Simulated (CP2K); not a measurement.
# One shape, several levels: C3H4ClSi− (SMILES CC#C[SiH-]Cl)

Wanted: a comparison of 3 runs (AM1, PDG, IPEA1-xTB) of C3H4ClSi−. 

Program for the calculation: CP2K 2026.2.

4 further runs of the same task are left out: 3 that didn't finish, 1 set aside as unsound or not needed.

## Step 1: Starting point

The species is C3H4ClSi− (9 atoms), meant as a singlet with charge -1. SMILES: `CC#C[SiH-]Cl`. The shape is that of a GFN2-xTB optimisation.

Bond lengths: C1–C2 1.459 Å, C2–C3 1.209 Å, C3–Si4 1.863 Å, Si4–Cl5 2.314 Å, C1–H6 1.096 Å, C1–H7 1.094 Å, C1–H8 1.095 Å, Si4–H9 1.495 Å. Some angles: C1–C2–C3 177.6°, C2–C3–Si4 166.2°, C3–Si4–Cl5 98.0°, C2–C1–H6 110.7°, C2–C1–H7 110.4°, C2–C1–H8 110.8°, C3–Si4–H9 98.3°, Cl5–Si4–H9 94.0°, H6–C1–H7 108.3°, H6–C1–H8 108.3°.

## Step 2: Energy and gradient at AM1 (run 1)

Input file job.inp:

```
&GLOBAL
 PROJECT job
 RUN_TYPE ENERGY_FORCE
 PRINT_LEVEL HIGH
&END GLOBAL

&FORCE_EVAL
 METHOD QS
 &DFT
  CHARGE -1
  &QS
   METHOD AM1
   EPS_DEFAULT 1.0E-10
   &SE
    &COULOMB
     CUTOFF [angstrom] 50
     RC_RANGE [angstrom] 0
    &END COULOMB
    &EXCHANGE
     CUTOFF [angstrom] 50
     RC_RANGE [angstrom] 0
    &END EXCHANGE
   &END SE
  &END QS
  &POISSON
   PERIODIC NONE
   POISSON_SOLVER ANALYTIC
  &END POISSON
  &SCF
   SCF_GUESS ATOMIC
   EPS_SCF 1.0E-06
   MAX_SCF 30
   &OT
    MINIMIZER DIIS
    PRECONDITIONER FULL_ALL
   &END OT
   &OUTER_SCF
    EPS_SCF 1.0E-06
    MAX_SCF 5
   &END OUTER_SCF
  &END SCF
  &PRINT
   &MOMENTS
    PERIODIC F
    REFERENCE COM
    MAX_MOMENT 1
   &END MOMENTS
   &MO_CUBES
    NLUMO 5
    NHOMO -1
    WRITE_CUBE F
   &END MO_CUBES
   &HIRSHFELD OFF
   &END HIRSHFELD
  &END PRINT
 &END DFT
 &SUBSYS
  &CELL
   ABC 12 16 14.5
   PERIODIC NONE
  &END CELL
  &COORD
   UNIT bohr
   C      0.3500151    -3.0876046    -1.9478163
   C      0.2981232    -0.8855446    -0.2884289
   C      0.1653888     0.9162526     1.1086078
   Si     0.7666808     3.8029604     3.0326136
   Cl    -1.2566490     6.6915580     0.4482052
   H      2.3001935    -3.6624215    -2.3396699
   H     -0.5729650    -2.6550652    -3.7465143
   H     -0.6353070    -4.6873523    -1.0790336
   H     -1.4154805     3.5672360     4.8120175
  &END COORD
  &TOPOLOGY
   &CENTER_COORDINATES
   &END CENTER_COORDINATES
  &END TOPOLOGY
 &END SUBSYS
 &PRINT
  &FORCES ON
  &END FORCES
 &END PRINT
&END FORCE_EVAL
```

Command:

```
$ OMP_NUM_THREADS=1 cp2k.psmp job.inp > job.out
```

Output:

```text
CP2K| version string:                                       CP2K version 2026.2
[...]
 GLOBAL| Method name                                                        CP2K
[...]
 GLOBAL| Run type                                                   ENERGY_FORCE
[...]
                             - Atoms:                                          9
[...]
                             - Spherical basis functions:                     24
[...]
 Number of electrons:                                                         28
[...]
     1 OT DIIS     0.15E+00    0.0     0.35755631       -28.0809555278 -2.81E+01
[...]
     9 OT DIIS     0.15E+00    0.0     0.00000032       -32.9852519546 -1.40E-10
  *** SCF run converged in     9 steps ***
  Core-core repulsion energy [eV]:                           1490.53264844853675
  Core Hamiltonian energy [eV]:                             -1450.14678492982603
  Two-electron integral energy [eV]:                        -1875.92043212027170
  Electronic energy [eV]:                                   -2388.10700098996222
  Total energy [eV]:                                         -897.57435254142536
  Atomic reference energy [eV]:                               896.45952224771202
  Heat of formation [kcal/mol]:                               -25.70859934951414
[...]
 *** WARNING in qs_scf_post_se.F:661 :: TOT_DENSITY_CUBE  not implemented ***
 *** for Semi-Empirical calculations!                                     ***
 *** WARNING in qs_scf_post_se.F:667 :: E_DENSITY_CUBE not implemented for ***
 *** Semi-Empirical calculations!                                          ***
[...]
 SE_DIPOLE| Moment [Debye]          0.82036312       3.59487015       2.59181333
 SE_DIPOLE| Derivative [a.u.]       0.00000000       0.00000000       0.00000000
 *** WARNING in qs_scf_post_se.F:140 :: Printing of MO cube files not ***
 *** implemented for Semi-Empirical method.                           ***
 *** WARNING in qs_scf_post_se.F:154 :: DFT+U not available for ***
 *** Semi-Empirical method.                                     ***
 *** WARNING in qs_scf_post_se.F:161 :: Kinetic energy not available for ***
 *** Semi-Empirical method.                                              ***
[...]
 ENERGY| Total FORCE_EVAL ( QS ) energy [hartree]            -32.985251954591284
 FORCES| Atomic forces [hartree/bohr]
 FORCES|   Atom     x               y               z               |f|
 FORCES|      1 -1.17946012E-03  3.51349405E-02  2.69423666E-02   4.42916052E-02
 FORCES|      2 -4.63218021E-03 -2.01343322E-02 -1.17599687E-02   2.37727847E-02
 FORCES|      3  2.16061304E-02  2.40990098E-02  1.18630065E-02   3.44719896E-02
 FORCES|      4 -3.44558553E-02 -2.28011666E-02 -2.73914117E-02   4.95720546E-02
 FORCES|      5  9.86022036E-03 -6.68007894E-03  7.86028191E-03   1.42699486E-02
 FORCES|      6  1.66718758E-02 -3.58946944E-03 -2.29532550E-03   1.72076801E-02
 FORCES|      7 -8.39491071E-03  4.92541841E-03 -1.56052231E-02   1.83917716E-02
 FORCES|      8 -8.51060386E-03 -1.25401941E-02  8.52390264E-03   1.73880350E-02
 FORCES|      9  9.03478355E-03  1.58587266E-03  1.86237137E-03   9.36006052E-03
 FORCES| Sum    -3.46944695E-16  4.23272528E-16  4.85722573E-16
 FORCES| Total atomic force                                       7.31749050E-16
 *** WARNING in force_env_methods.F:472 :: To print the stress tensor ***
 *** switch on the virial evaluation with the keyword: STRESS_TENSOR  ***
[...]
```

Run time: 0.91 s. Hardware: 1 thread of Arm Neoverse N1, shared host; peak memory 0.14 GiB.

## Step 3: Energy and forces at PDG (run 2)

Input file qs.inp:

```
&GLOBAL
  PROJECT_NAME qs
  RUN_TYPE ENERGY_FORCE
  PRINT_LEVEL MEDIUM
&END GLOBAL

&FORCE_EVAL
  METHOD QS
  &DFT
    CHARGE -1
    &QS
      METHOD PDG
      EPS_DEFAULT 1.0E-10
      &SE
        &COULOMB
          CUTOFF [angstrom] 50
          RC_RANGE [angstrom] 0
        &END COULOMB
        &EXCHANGE
          CUTOFF [angstrom] 50
          RC_RANGE [angstrom] 0
        &END EXCHANGE
      &END SE
    &END QS
    &POISSON
      PERIODIC NONE
      POISSON_SOLVER ANALYTIC
    &END POISSON
    &SCF
      SCF_GUESS ATOMIC
      EPS_SCF 1.0E-06
      MAX_SCF 30
      &OT
        MINIMIZER DIIS
        PRECONDITIONER FULL_ALL
      &END OT
      &OUTER_SCF
        EPS_SCF 1.0E-06
        MAX_SCF 8
      &END OUTER_SCF
    &END SCF
    &PRINT
      &MOMENTS
        PERIODIC F
        REFERENCE COM
        MAX_MOMENT 1
      &END MOMENTS
      &MO_CUBES
        NLUMO 3
        NHOMO -1
        WRITE_CUBE F
      &END MO_CUBES
      &HIRSHFELD OFF
      &END HIRSHFELD
    &END PRINT
  &END DFT
  &SUBSYS
    &CELL
      ABC 10 14 12.5
      PERIODIC NONE
    &END CELL
    &COORD
      SCALED T
      C    0.49511350   0.34541571   0.39498720
      C    0.49236750   0.42865000   0.46523600
      C    0.48534350   0.49675500   0.52437840
      Si   0.51716250   0.60586786   0.60582960
      Cl   0.41009250   0.71505214   0.49642080
      H    0.59831250   0.32368857   0.37839840
      H    0.44627150   0.36176500   0.31884080
      H    0.44297250   0.28494786   0.43176640
      H    0.40168750   0.59695786   0.68115920
    &END COORD
  &END SUBSYS
  &PRINT
    &FORCES ON
    &END FORCES
  &END PRINT
&END FORCE_EVAL
```

Command:

```
$ OMP_NUM_THREADS=1 cp2k.psmp qs.inp > qs.out
```

Output:

```text
CP2K| version string:                                       CP2K version 2026.2
[...]
 GLOBAL| Method name                                                        CP2K
[...]
 GLOBAL| Run type                                                   ENERGY_FORCE
[...]
                             - Atoms:                                          9
[...]
                             - Spherical basis functions:                     24
[...]
 Number of electrons:                                                         28
[...]
     1 OT DIIS     0.15E+00    0.0     0.32078295       -24.6204957440 -2.46E+01
[...]
     6 OT DIIS     0.15E+00    0.0     0.00000027       -29.5011310885 -1.06E-10
  *** SCF run converged in     6 steps ***
  Core-core repulsion energy [eV]:                           1424.97089698539139
  Core Hamiltonian energy [eV]:                             -1231.44720718804115
  Two-electron integral energy [eV]:                        -1992.58058409666569
  Electronic energy [eV]:                                   -2227.73749923637388
  Total energy [eV]:                                         -802.76660225098260
  Atomic reference energy [eV]:                               802.54745024771182
  Heat of formation [kcal/mol]:                                -5.05376565429080
[...]
 SE_DIPOLE| Moment [Debye]          1.61017589       4.19150362       2.35348128
 SE_DIPOLE| Derivative [a.u.]       0.00000000       0.00000000       0.00000000
 *** WARNING in qs_scf_post_se.F:140 :: Printing of MO cube files not ***
 *** implemented for Semi-Empirical method.                           ***
 ENERGY| Total FORCE_EVAL ( QS ) energy [hartree]            -29.501131088475788
 FORCES| Atomic forces [hartree/bohr]
 FORCES|   Atom     x               y               z               |f|
 FORCES|      1  1.33335478E-05  2.09417545E-02  1.61610114E-02   2.64525150E-02
 FORCES|      2 -6.31402389E-03 -2.37615539E-03  1.96566545E-03   7.02686649E-03
 FORCES|      3  1.73096524E-02  1.11773082E-02  4.29143597E-04   2.06092321E-02
 FORCES|      4 -4.32555305E-02 -1.11204982E-02 -2.12282793E-02   4.94504423E-02
 FORCES|      5  1.44062691E-02 -1.85851509E-02  1.65907550E-02   2.87784915E-02
 FORCES|      6 -4.13800191E-03 -7.17348847E-04 -6.75683960E-04   4.25372754E-03
 FORCES|      7  1.68942953E-03 -2.88201564E-03  1.44458304E-03   3.63964373E-03
 FORCES|      8  2.07625649E-03  1.22977147E-03 -3.30916804E-03   4.09557956E-03
 FORCES|      9  1.82126152E-02  2.33233482E-03 -1.13780272E-02   2.16008945E-02
 FORCES| Sum    -2.42861287E-16  4.16333634E-17 -5.89805982E-16
 FORCES| Total atomic force                                       6.39207351E-16
[...]
```

Wall time 0.83 s (1 thread of Arm Neoverse N1, shared host); peak memory 0.13 GiB.

## Step 4: A single-point energy at IPEA1-xTB (run 3)

Input file calc.inp:

```
&GLOBAL
  PROJECT_NAME calc
  RUN_TYPE ENERGY
  PRINT_LEVEL MEDIUM
&END

&FORCE_EVAL
  METHOD QUICKSTEP
  &DFT
    CHARGE -1
    &QS
      METHOD XTB
      EPS_DEFAULT 1.0E-10
      &XTB
        GFN_TYPE TBLITE
        &TBLITE
          METHOD IPEA1
        &END
        CHECK_ATOMIC_CHARGES F
      &END
    &END
    &POISSON
      PERIODIC NONE
      POISSON_SOLVER ANALYTIC
    &END
    &SCF
      SCF_GUESS ATOMIC
      EPS_SCF 1.0E-06
      MAX_SCF 150
      ADDED_MOS 8
      &DIAGONALIZATION
        ALGORITHM STANDARD
      &END
      &MIXING
        METHOD DIRECT_P_MIXING
        ALPHA 0.4
      &END
      &SMEAR ON
        METHOD FERMI_DIRAC
        ELECTRONIC_TEMPERATURE [K] 300
      &END
    &END
    &PRINT
      &MOMENTS
        PERIODIC F
        REFERENCE COM
        MAX_MOMENT 1
      &END
      &MO ON
        ENERGIES T
        OCCUPATION_NUMBERS T
        NDIGITS 6
        &EACH
          QS_SCF 0
        &END
        ADD_LAST NUMERIC
      &END
      &HIRSHFELD OFF
      &END
    &END
  &END
  &SUBSYS
    &CELL
      ABC 10 14 12.5
      PERIODIC NONE
    &END
    &COORD
      C      4.951135     4.835820     4.937340
      C      4.923675     6.001100     5.815450
      C      4.853435     6.954570     6.554730
      Si     5.171625     8.482150     7.572870
      Cl     4.100925    10.010730     6.205260
      H      5.983125     4.531640     4.729980
      H      4.462715     5.064710     3.985510
      H      4.429725     3.989270     5.397080
      H      4.016875     8.357410     8.514490
    &END
  &END
&END
```

Command:

```
$ OMP_NUM_THREADS=1 cp2k.psmp -i calc.inp > calc.out 2>&1
```

Output:

```text
CP2K| version string:                                       CP2K version 2026.2
[...]
 GLOBAL| Method name                                                        CP2K
[...]
 GLOBAL| Run type                                                         ENERGY
[...]
                             - Atoms:                                          9
[...]
                             - Spherical basis functions:                     41
[...]
 Number of electrons:                                                         28
[...]
  *** SCF run converged in    12 steps ***
[...]
  Fermi energy:                                                -0.16924969915172
[...]
 TB_DIPOLE| Moment [Debye]          0.93271767      -4.21669629      -2.67226458
 TB_DIPOLE| Derivative [a.u.]       0.00000000       0.00000000       0.00000000
[...]
 ENERGY| Total FORCE_EVAL ( QS ) energy [hartree]            -15.920389798001601
[...]
```

Run time: 0.44 s. Hardware: 1 thread of Arm Neoverse N1, shared host; peak memory 0.14 GiB.

## Step 5: All runs side by side

```tsv
run	level	cell	vacuum round the molecule	energy (Eh)	heat of formation (kcal/mol)	largest force (eV/Å)	wall time
1	AM1	(12, 16, 14.5)	5	-32.985252	-25.7	2.549	0.91 s
2	PDG	(10, 14, 12.5)	4	-29.501131	-5.1	2.543	0.83 s
3	IPEA1-xTB	(10, 14, 12.5)	4	-15.920390	–	–	0.44 s
```

## Step 6: Results

| quantity | value |
| --- | --- |
| run 3: total energy | -15.92039 Eh |
| run 3: HOMO energy | -5.76 eV |
| run 3: LUMO energy | -3.71 eV |
| run 3: HOMO–LUMO gap | 2.05 eV |

In words: Force-field and semi-empirical energies have zeros of their own, so their totals don't compare. All runs together took 2.2 s, the longest 0.91 s.
